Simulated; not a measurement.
# CaHCl: the cost of one run

Computed with an electronic-structure code (DFT PBE+D3(BJ), scalar-relativistic, plane waves, PAW, unless a step's input says otherwise).

### Step 1. Starting point

Symmetry: P4/nmm, No. 129, tetragonal system. The conventional cell has a = 3.786 Å, b = 3.786 Å, c = 6.780 Å, α = 90.00°, β = 90.00°, γ = 90.00°. Around Ca (site symmetry 4mm) lie 4 H at 2.30 Å and 5 Cl at 2.88 to 3.12 Å. Around H (site symmetry -4m2) lie 4 Ca at 2.30 Å. Around Cl (site symmetry 4mm) lie 5 Ca at 2.88 to 3.12 Å.

Structure file:

```
CELL_PARAMETERS angstrom
3.78608 0.00000 0.00000
0.00000 3.78608 0.00000
0.00000 0.00000 6.77976
ATOMIC_POSITIONS crystal
Ca 0.00000 0.50000 0.19230
Ca 0.50000 0.00000 0.80770
H 0.00000 0.00000 0.00000
H 0.50000 0.50000 0.00000
Cl 0.00000 0.50000 0.65184
Cl 0.50000 0.00000 0.34816
```

It is the result of an earlier relaxation at this level (volume 16.20 Å³/atom; gap on the mesh: 3.83 eV).

### Step 2. The cell scaled to 0.97 of its volume

The input, input.yaml:

```yaml
crystal:
  lattice:
    - [3.7478346918, 0.0, 0.0]
    - [0.0, 3.7478346918, 0.0]
    - [0.0, 0.0, 6.7112702525]
  atoms:
    - { symbol: Ca, position: [0.0, 0.5, 0.192296349] }
    - { symbol: Ca, position: [0.5, 0.0, 0.807703651] }
    - { symbol: H, position: [0.0, 0.0, 0.0] }
    - { symbol: H, position: [0.5, 0.5, 0.0] }
    - { symbol: Cl, position: [0.0, 0.5, 0.6518361232] }
    - { symbol: Cl, position: [0.5, 0.0, 0.3481638768] }
basis:
  ecutwfc: 420
kpoints:
  mp_grid: { grid: [6, 6, 4] }
hamiltonian:
  xc: pbe
  dispersion: d3bj
scf:
  occupations: { method: gaussian, width: 0.02 }
output:
  forces: true
  stress: true
  eigenvalues: true
relax:
  adjacent_minimum: "off"
  f_tol: 0.01
  max_steps: 30
  cell: { stress_tol: 0.1, fix: [volume] }
```

On the command line:

```console
dft run input.yaml --threads 1 --pin off --max-ram 2560MiB --backend cpu --events-out ev --progress --plain --runs-dir out
```

Q: Estimate wall time and peak memory on 1 thread of Intel Xeon Platinum 8488C (Sapphire Rapids), shared host.

About 12 s, with a peak of 0.48 GiB.
